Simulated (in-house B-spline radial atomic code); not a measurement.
# Es⁺: excited configurations, part 2 of 2

Aim: the energies of several excited configurations of Es⁺ above a reference configuration, each from its own self-consistent run.

Calculated with an in-house B-spline radial atomic code; scalar-relativistic (X2C) r2SCAN0, spin-polarised. Aim: the energies of several excited configurations of Es⁺ above a reference configuration, each from its own self-consistent run.

**5. Configuration [Xe] 4f14 5d9 5f11 6s2 6p6 7s1 8s1**

Settings, as recorded:

```ini
Z = 99
electrons = 98.0
configuration = [Xe] 4f14 5d9 5f11 6s2 6p6 7s1 8s1
hamiltonian = x2c
method = r2scan0
spin_polarised = True
nucleus = fermi
rms_radius = 5.850476623640732
mass_number = 252
atomic_mass = 252.082979173
speed_of_light = 137.035999084
exact_exchange = averaged over the configuration
```

Result record:

```text
status: converged
scf [iteration, energy, orbital gradient]:
  - [1, -33834.5360486, 0.269]
  - [2, -33834.5633022, 0.00409]
  - [3, -33834.5634857, 0.00155]
  - [4, -33834.5635102, 0.000809]
  - [5, -33834.5635189, 0.000152]
  - [6, -33834.5635188, 0.000166]
  - [7, -33834.5635198, 2.69e-05]
  - [8, -33834.5635199, 7e-06]
  - [9, -33834.5635199, 5.86e-07]
energy [hartree]: {"total": -33834.5635199, "kinetic": 43303.7393453, "nuclear": -89057.7662207, "coulomb": 12476.278331, "exact_exchange": -136.761706179, "xc": -420.053269255}
orbitals [hartree, bohr; first row names the columns]:
  - ["name", "occ", "eps", "<r>"]
  - ["1s up", 1.0, -5095.8976, 0.011209]
  - ["1s down", 1.0, -5095.8963, 0.011209]
  - ["2s up", 1.0, -983.53786, 0.05002]
  - ["2s down", 1.0, -983.52132, 0.050019]
  - ["2p up", 3.0, -802.87518, 0.047754]
  - ["2p down", 3.0, -802.85996, 0.047753]
  - ["3s up", 1.0, -255.96681, 0.13134]
  - ["3s down", 1.0, -255.93551, 0.13134]
  - ["3p up", 3.0, -206.20092, 0.13668]
  - ["3p down", 3.0, -206.16652, 0.13667]
  - ["3d up", 5.0, -164.10026, 0.12616]
  - ["3d down", 5.0, -164.06281, 0.12615]
  - ["4s up", 1.0, -69.178364, 0.28376]
  - ["4s down", 1.0, -69.15135, 0.28383]
  - ["4p up", 3.0, -52.774965, 0.30694]
  - ["4p down", 3.0, -52.754594, 0.30698]
  - ["4d up", 5.0, -36.801275, 0.31933]
  - ["4d down", 5.0, -36.7746, 0.31941]
  - ["5s up", 1.0, -16.60949, 0.58107]
  - ["5s down", 1.0, -16.467571, 0.57946]
  - ["5p up", 3.0, -11.336935, 0.65282]
  - ["5p down", 3.0, -11.15277, 0.65118]
  - ["4f up", 7.0, -21.08755, 0.31014]
  - ["4f down", 7.0, -21.047569, 0.31014]
  - ["5d up", 5.0, -5.8761412, 0.75666]
  - ["5d down", 4.0, -5.6830882, 0.75627]
  - ["5f up", 7.0, -0.94469193, 1.0659]
  - ["5f down", 4.0, -0.80238883, 1.0947]
  - ["6s up", 1.0, -2.9177657, 1.2639]
  - ["6s down", 1.0, -2.8204941, 1.2787]
  - ["6p up", 3.0, -1.5894452, 1.5635]
  - ["6p down", 3.0, -1.5292282, 1.5735]
  - ["7s up", 1.0, -0.52932027, 3.2009]
  - ["8s up", 1.0, -0.18818605, 7.1466]
sum_r [bohr^k]: {"-1": 956.2902, "1": 58.72003, "2": 116.6524}
energy_minus_base [hartree]: 5.18293671
```

It took 0.99 s on 1 thread, shared host.

**6. [Rn] 5f11 8p1**

Settings: those of step 5 with these lines changed.

```diff
@@ -2,3 +2,3 @@
 electrons = 98.0
-configuration = [Xe] 4f14 5d9 5f11 6s2 6p6 7s1 8s1
+configuration = [Rn] 5f11 8p1
 hamiltonian = x2c
```

Result record:

```text
status: converged
scf [iteration, energy, orbital gradient]:
  - [1, -33839.4226362, 0.269]
  - [2, -33839.4498602, 0.00647]
  - [3, -33839.4507775, 0.00271]
  - [4, -33839.4508903, 0.00105]
  - [5, -33839.4508769, 0.000911]
  - [6, -33839.4509092, 0.000227]
  - [7, -33839.4509112, 5.42e-05]
  - [8, -33839.4509113, 3.84e-06]
  - [9, -33839.4509113, 1.46e-06]
  - [10, -33839.4509113, 1.2e-07]
energy [hartree]: {"total": -33839.4509113, "kinetic": 43307.8006158, "nuclear": -89099.7290212, "coulomb": 12510.1853566, "exact_exchange": -137.111213241, "xc": -420.596649099}
orbitals [hartree, bohr; first row names the columns]:
  - ["name", "occ", "eps", "<r>"]
  - ["1s up", 1.0, -5095.4596, 0.011209]
  - ["1s down", 1.0, -5095.4596, 0.011209]
  - ["2s up", 1.0, -983.09176, 0.05002]
  - ["2s down", 1.0, -983.0916, 0.05002]
  - ["2p up", 3.0, -802.42866, 0.047755]
  - ["2p down", 3.0, -802.42828, 0.047754]
  - ["3s up", 1.0, -255.5603, 0.13135]
  - ["3s down", 1.0, -255.53678, 0.13134]
  - ["3p up", 3.0, -205.79487, 0.13669]
  - ["3p down", 3.0, -205.76921, 0.13668]
  - ["3d up", 5.0, -163.68837, 0.12617]
  - ["3d down", 5.0, -163.66577, 0.12616]
  - ["4s up", 1.0, -68.783218, 0.28379]
  - ["4s down", 1.0, -68.771784, 0.28383]
  - ["4p up", 3.0, -52.382931, 0.30698]
  - ["4p down", 3.0, -52.374815, 0.307]
  - ["4d up", 5.0, -36.409049, 0.31938]
  - ["4d down", 5.0, -36.39904, 0.31937]
  - ["5s up", 1.0, -16.231254, 0.58177]
  - ["5s down", 1.0, -16.163439, 0.58071]
  - ["5p up", 3.0, -10.972356, 0.65436]
  - ["5p down", 3.0, -10.879047, 0.65298]
  - ["4f up", 7.0, -20.696103, 0.31023]
  - ["4f down", 7.0, -20.671917, 0.31029]
  - ["5d up", 5.0, -5.5358945, 0.76136]
  - ["5d down", 5.0, -5.413094, 0.75998]
  - ["6s up", 1.0, -2.7069097, 1.286]
  - ["6s down", 1.0, -2.6296527, 1.2962]
  - ["6p up", 3.0, -1.4333201, 1.6003]
  - ["6p down", 3.0, -1.3833252, 1.6196]
  - ["5f up", 7.0, -0.68233454, 1.1269]
  - ["5f down", 4.0, -0.59274943, 1.1532]
  - ["8p up", 1.0, -0.13154794, 9.6175]
sum_r [bohr^k]: {"-1": 956.7101, "1": 59.75175, "2": 155.9002}
energy_minus_base [hartree]: 0.295545315
```

It took 1.1 s on 1 thread, shared host.

**7. Configuration [Rn] 5f10 7s1 8f1**

Settings: those of step 6 with these lines changed.

```diff
@@ -2,3 +2,3 @@
 electrons = 98.0
-configuration = [Rn] 5f11 8p1
+configuration = [Rn] 5f10 7s1 8f1
 hamiltonian = x2c
```

Result record:

```text
status: converged
scf [iteration, energy, orbital gradient]:
  - [1, -33839.2021587, 0.269]
  - [2, -33839.2298558, 0.00488]
  - [3, -33839.2301186, 0.00163]
  - [4, -33839.2301361, 0.000813]
  - [5, -33839.2301484, 0.000166]
  - [6, -33839.2301484, 0.000199]
  - [7, -33839.23015, 2.98e-05]
  - [8, -33839.2301501, 9.24e-06]
  - [9, -33839.2301501, 3.3e-06]
  - [10, -33839.2301501, 1.14e-06]
  - [11, -33839.2301501, 2.34e-07]
energy [hartree]: {"total": -33839.2301501, "kinetic": 43308.505846, "nuclear": -89068.8401657, "coulomb": 12478.4052661, "exact_exchange": -137.029836806, "xc": -420.271259632}
orbitals [hartree, bohr; first row names the columns]:
  - ["name", "occ", "eps", "<r>"]
  - ["1s up", 1.0, -5095.7803, 0.011209]
  - ["1s down", 1.0, -5095.7794, 0.011209]
  - ["2s up", 1.0, -983.42499, 0.05002]
  - ["2s down", 1.0, -983.42418, 0.05002]
  - ["2p up", 3.0, -802.76119, 0.047755]
  - ["2p down", 3.0, -802.76049, 0.047755]
  - ["3s up", 1.0, -255.90914, 0.13135]
  - ["3s down", 1.0, -255.87594, 0.13134]
  - ["3p up", 3.0, -206.14381, 0.13669]
  - ["3p down", 3.0, -206.10796, 0.13668]
  - ["3d up", 5.0, -164.03637, 0.12617]
  - ["3d down", 5.0, -164.00477, 0.12616]
  - ["4s up", 1.0, -69.129771, 0.28378]
  - ["4s down", 1.0, -69.112999, 0.28383]
  - ["4p up", 3.0, -52.728165, 0.30697]
  - ["4p down", 3.0, -52.716335, 0.307]
  - ["4d up", 5.0, -36.754504, 0.31939]
  - ["4d down", 5.0, -36.740012, 0.31937]
  - ["5s up", 1.0, -16.586678, 0.58172]
  - ["5s down", 1.0, -16.49097, 0.58027]
  - ["5p up", 3.0, -11.326879, 0.6541]
  - ["5p down", 3.0, -11.196769, 0.65219]
  - ["4f up", 7.0, -21.044694, 0.31021]
  - ["4f down", 7.0, -21.010627, 0.31029]
  - ["5d up", 5.0, -5.8855889, 0.75977]
  - ["5d down", 5.0, -5.7151257, 0.75796]
  - ["6s up", 1.0, -2.9964326, 1.2693]
  - ["6s down", 1.0, -2.8897471, 1.2833]
  - ["6p up", 3.0, -1.6795483, 1.5682]
  - ["6p down", 3.0, -1.6081046, 1.5811]
  - ["5f up", 7.0, -0.99475513, 1.0838]
  - ["5f down", 3.0, -0.86743822, 1.1049]
  - ["7s up", 1.0, -0.61927048, 3.1848]
  - ["8f up", 1.0, -0.051821206, 22.444]
sum_r [bohr^k]: {"-1": 956.4006, "1": 73.89941, "2": 632.0653}
energy_minus_base [hartree]: 0.516306502
```

Run time: 2.4 s. Hardware: 1 thread, shared host.

**8. Run with [Xe] 4f14 5d9 5f11 6s2 6p6 7s2**

Settings: those of step 7 with these lines changed.

```diff
@@ -2,3 +2,3 @@
 electrons = 98.0
-configuration = [Rn] 5f10 7s1 8f1
+configuration = [Xe] 4f14 5d9 5f11 6s2 6p6 7s2
 hamiltonian = x2c
```

Result record:

```text
status: converged
scf [iteration, energy, orbital gradient]:
  - [1, -33834.8062196, 0.269]
  - [2, -33834.8333444, 0.00396]
  - [3, -33834.833508, 0.00154]
  - [4, -33834.8335311, 0.00077]
  - [5, -33834.833539, 0.000164]
  - [6, -33834.8335387, 0.000189]
  - [7, -33834.83354, 2.5e-05]
  - [8, -33834.8335401, 6.98e-06]
  - [9, -33834.8335401, 4.26e-07]
energy [hartree]: {"total": -33834.8335401, "kinetic": 43304.1638541, "nuclear": -89071.2175688, "coulomb": 12489.1217596, "exact_exchange": -136.777310867, "xc": -420.124274159}
orbitals [hartree, bohr; first row names the columns]:
  - ["name", "occ", "eps", "<r>"]
  - ["1s up", 1.0, -5095.7632, 0.011209]
  - ["1s down", 1.0, -5095.7631, 0.011209]
  - ["2s up", 1.0, -983.40494, 0.05002]
  - ["2s down", 1.0, -983.38909, 0.050019]
  - ["2p up", 3.0, -802.74241, 0.047754]
  - ["2p down", 3.0, -802.72746, 0.047753]
  - ["3s up", 1.0, -255.83464, 0.13134]
  - ["3s down", 1.0, -255.80389, 0.13134]
  - ["3p up", 3.0, -206.06887, 0.13668]
  - ["3p down", 3.0, -206.03465, 0.13667]
  - ["3d up", 5.0, -163.96822, 0.12616]
  - ["3d down", 5.0, -163.93092, 0.12615]
  - ["4s up", 1.0, -69.045974, 0.28376]
  - ["4s down", 1.0, -69.020114, 0.28383]
  - ["4p up", 3.0, -52.642686, 0.30694]
  - ["4p down", 3.0, -52.623084, 0.30698]
  - ["4d up", 5.0, -36.66902, 0.31933]
  - ["4d down", 5.0, -36.643082, 0.31941]
  - ["5s up", 1.0, -16.477039, 0.58108]
  - ["5s down", 1.0, -16.336651, 0.57944]
  - ["5p up", 3.0, -11.204663, 0.65279]
  - ["5p down", 3.0, -11.021192, 0.65122]
  - ["4f up", 7.0, -20.955416, 0.31014]
  - ["4f down", 7.0, -20.915956, 0.31014]
  - ["5d up", 5.0, -5.7435982, 0.75662]
  - ["5d down", 4.0, -5.5517095, 0.75632]
  - ["5f up", 7.0, -0.81177456, 1.0664]
  - ["5f down", 4.0, -0.67262843, 1.1019]
  - ["6s up", 1.0, -2.7842997, 1.2644]
  - ["6s down", 1.0, -2.6906573, 1.2779]
  - ["6p up", 3.0, -1.4567685, 1.564]
  - ["6p down", 3.0, -1.4012665, 1.587]
  - ["7s up", 1.0, -0.42836717, 3.3766]
  - ["7s down", 1.0, -0.42085325, 3.4226]
sum_r [bohr^k]: {"-1": 956.4269, "1": 55.24649, "2": 75.20049}
energy_minus_base [hartree]: 4.91291651
```

Run time: 0.98 s. Hardware: 1 thread, shared host.

**9. All configurations in order**

What follows sums up all 2 parts.

| net move | configuration | 2|M_S|+1 | energy above the reference (eV) | largest <r> (bohr) |
| --- | --- | --- | --- | --- |
| 7s → 6d | [Rn] 5f11 6d1 | 5 | 3.049 | 3.09 |
| 7s → 8p | [Rn] 5f11 8p1 | 5 | 8.042 | 9.62 |
| 5f → 8f | [Rn] 5f10 7s1 8f1 | 7 | 14.049 | 22.4 |
| 6p → 8s | [Xe] 4f14 5d10 5f11 6s2 6p5 7s1 8s1 | 7 | 30.947 | 7.17 |
| 5d → 7s | [Xe] 4f14 5d9 5f11 6s2 6p6 7s2 | 5 | 133.69 | 3.42 |
| 5d → 8s | [Xe] 4f14 5d9 5f11 6s2 6p6 7s1 8s1 | 7 | 141.03 | 7.15 |

What this shows: At the bottom stands 7s → 6d (3.049 eV), at the top 5d → 8s (141.03 eV). 3 of them lie more than 60 % above minus the reference's highest level (10.438 eV), in the range where a state can decay by emitting an electron. The reference has 2|M_S|+1 = 5; 3 of the configurations differ from it in spin. These are spherical averages at the typed spins, not spectroscopic levels.
